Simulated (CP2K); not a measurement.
# CH2NOSn (SMILES O=C=[N][SnH2]): PM6

Aim: the vertical doublet–quartet gap of CH2NOSn at PM6, from 2 runs. 

The results are computed with CP2K 2026.2.

3 further runs of the same task are left out: 1 that didn't finish, 2 set aside as unsound or not needed.

**1. The structure to begin with**

The species is CH2NOSn (6 atoms), meant as a doublet with charge 0. As SMILES, `O=C=[N][SnH2]`. Geometry: relaxed at PBE0-D4/def2-TZVP.

Bond lengths: O1–C2 1.169 Å, C2–N3 1.200 Å, N3–Sn4 2.028 Å, Sn4–H5 1.720 Å, Sn4–H6 1.722 Å. Angles: O1–C2–N3 177.0°, C2–N3–Sn4 143.1°, N3–Sn4–H5 103.3°, N3–Sn4–H6 104.0°, H5–Sn4–H6 112.0°.

**2. The energy at PM6**

molecule.inp reads:

```
&GLOBAL
   PROJECT_NAME molecule
   RUN_TYPE ENERGY
   PRINT_LEVEL MEDIUM
&END GLOBAL

&FORCE_EVAL
   METHOD QS
   &DFT
      CHARGE 0
      MULTIPLICITY 2
      UKS T
      &QS
         METHOD PM6
         EPS_DEFAULT 1.0E-10
         &SE
            &COULOMB
               CUTOFF [angstrom] 50
               RC_RANGE [angstrom] 0
            &END COULOMB
            &EXCHANGE
               CUTOFF [angstrom] 50
               RC_RANGE [angstrom] 0
            &END EXCHANGE
         &END SE
      &END QS
      &POISSON
         PERIODIC NONE
         POISSON_SOLVER ANALYTIC
      &END POISSON
      &SCF
         SCF_GUESS ATOMIC
         EPS_SCF 1.0E-07
         MAX_SCF 80
         &DIAGONALIZATION
            ALGORITHM STANDARD
         &END DIAGONALIZATION
         &MIXING
            METHOD DIRECT_P_MIXING
            ALPHA 0.4
         &END MIXING
      &END SCF
      &PRINT
         &MOMENTS
            PERIODIC F
            REFERENCE COM
            MAX_MOMENT 1
         &END MOMENTS
         &MO ON
            ENERGIES T
            OCCUPATION_NUMBERS T
            NDIGITS 6
            &EACH
               QS_SCF 0
            &END EACH
            ADD_LAST NUMERIC
         &END MO
         &HIRSHFELD OFF
         &END HIRSHFELD
      &END PRINT
   &END DFT
   &SUBSYS
      &CELL
         ABC [angstrom] 11.2 11.8 11.3
         PERIODIC NONE
      &END CELL
      &COORD
         UNIT bohr
         O      2.9674369    -4.0247387     2.3194498
         C      2.0208731    -2.2701280     1.3694845
         N      1.1500873    -0.4106375     0.4076139
         Sn    -2.0191724     0.9947518    -1.2275661
         H     -0.8968640     2.4549432    -3.9062529
         H     -3.1428035     3.1350556     0.9497764
      &END COORD
      &TOPOLOGY
         &CENTER_COORDINATES
         &END CENTER_COORDINATES
      &END TOPOLOGY
   &END SUBSYS
&END FORCE_EVAL
```

Launch:

```bash
$ OMP_NUM_THREADS=1 cp2k.psmp -i molecule.inp > molecule.out 2>&1
```

The program printed, shortened:

```text
CP2K| version string:                                       CP2K version 2026.2
[...]
 GLOBAL| Method name                                                        CP2K
[...]
 GLOBAL| Run type                                                         ENERGY
[...]
                             - Atoms:                                          6
[...]
                             - Spherical basis functions:                     18
[...]
 Number of electrons:                                                         11
[...]
     1 P_Mix/Diag. 0.40E+00    0.0     0.42612418       -20.6663369435 -2.07E+01
[...]
    34 DIIS/Diag.  0.95E-07    0.0     0.00000010       -25.4437505765 -1.85E-13
  *** SCF run converged in    34 steps ***
  Core-core repulsion energy [eV]:                           1008.85394782593460
  Core Hamiltonian energy [eV]:                             -1125.22097187211784
  Two-electron integral energy [eV]:                        -1151.98527928214162
  Electronic energy [eV]:                                   -1701.21361151318865
  Total energy [eV]:                                         -692.35966368725394
  Atomic reference energy [eV]:                               693.65652989508726
  Heat of formation [kcal/mol]:                                29.90644758679670
[...]
 SE_DIPOLE| Moment [Debye]          3.61164146      -2.62137372       2.11708392
 SE_DIPOLE| Derivative [a.u.]       0.00000000       0.00000000       0.00000000
 ENERGY| Total FORCE_EVAL ( QS ) energy [hartree]            -25.443750576486657
[...]
```

Run time: 0.26 s. Hardware: 1 thread of Arm Neoverse V2, shared host.

**3. The quartet, same level**

run.inp reads:

```
&GLOBAL
    PROJECT run
    RUN_TYPE ENERGY
    PRINT_LEVEL MEDIUM
&END

&FORCE_EVAL
    METHOD QS
    &DFT
        MULTIPLICITY 4
        SPIN_POLARIZED T
        &QS
            METHOD PM6
            EPS_DEFAULT 1.0E-10
            &SE
                &COULOMB
                    CUTOFF [angstrom] 50
                    RC_RANGE [angstrom] 0
                &END
                &EXCHANGE
                    CUTOFF [angstrom] 50
                    RC_RANGE [angstrom] 0
                &END
            &END
        &END
        &POISSON
            PERIODIC NONE
            POISSON_SOLVER ANALYTIC
        &END
        &SCF
            SCF_GUESS ATOMIC
            EPS_SCF 1.0E-07
            MAX_SCF 40
            &OT
                MINIMIZER CG
                PRECONDITIONER FULL_SINGLE_INVERSE
            &END
            &OUTER_SCF
                EPS_SCF 1.0E-07
                MAX_SCF 10
            &END
        &END
        &PRINT
            &MOMENTS
                PERIODIC F
                REFERENCE COM
                MAX_MOMENT 1
            &END
            &MO_CUBES
                NLUMO 3
                NHOMO -1
                WRITE_CUBE F
            &END
            &HIRSHFELD OFF
            &END
        &END
    &END
    &SUBSYS
        &CELL
            ABC 11.2 11.8 11.3
            PERIODIC NONE
        &END
        &COORD
            UNIT bohr
            O      2.9674369    -4.0247387     2.3194498
            C      2.0208731    -2.2701280     1.3694845
            N      1.1500873    -0.4106375     0.4076139
            Sn    -2.0191724     0.9947518    -1.2275661
            H     -0.8968640     2.4549432    -3.9062529
            H     -3.1428035     3.1350556     0.9497764
        &END
        &TOPOLOGY
            &CENTER_COORDINATES
            &END
        &END
    &END
&END
```

Launch:

```bash
$ OMP_NUM_THREADS=1 cp2k.psmp -i run.inp > run.out 2>&1
```

The program printed, shortened:

```text
CP2K| version string:                                       CP2K version 2026.2
[...]
 GLOBAL| Method name                                                        CP2K
[...]
 GLOBAL| Run type                                                         ENERGY
[...]
                             - Atoms:                                          6
[...]
                             - Spherical basis functions:                     18
[...]
 Number of electrons:                                                         12
[...]
     1 OT CG       0.80E-01    0.0     0.19896076       -21.6308515345 -2.16E+01
[...]
    24 OT CG       0.60E+00    0.0     0.00000007       -25.3121165595 -1.23E-12
  *** SCF run converged in    24 steps ***
  Core-core repulsion energy [eV]:                           1008.85394782593460
  Core Hamiltonian energy [eV]:                             -1108.69348692565222
  Two-electron integral energy [eV]:                        -1177.87636164772994
  Electronic energy [eV]:                                   -1697.63166774951719
  Total energy [eV]:                                         -688.77771992358259
  Atomic reference energy [eV]:                               693.65652989508726
  Heat of formation [kcal/mol]:                               112.50803962462241
[...]
 SE_DIPOLE| Moment [Debye]          3.27776082      -2.62839355       1.69137943
 SE_DIPOLE| Derivative [a.u.]       0.00000000       0.00000000       0.00000000
 *** WARNING in qs_scf_post_se.F:140 :: Printing of MO cube files not ***
 *** implemented for Semi-Empirical method.                           ***
 ENERGY| Total FORCE_EVAL ( QS ) energy [hartree]            -25.312116559541636
[...]
```

Run time: 1.6 s. Hardware: 1 thread of Arm Neoverse V2, shared host.

**4. What came out**

At PM6:

| quantity | value |
| --- | --- |
| doublet: total energy | -25.44375 Eh |
| doublet: dipole moment | 4.94 D |
| doublet: HOMO energy (highest over α and β) | -8.01 eV |
| doublet: heat of formation | 29.9 kcal/mol |
| quartet: total energy | -25.31212 Eh |
| quartet: dipole moment | 4.53 D |
| quartet: heat of formation | 112.5 kcal/mol |
| vertical energy of the quartet above the doublet | 3.582 eV |

**Reading.** At this shape the quartet lies 3.58 eV (346 kJ/mol) above the doublet.
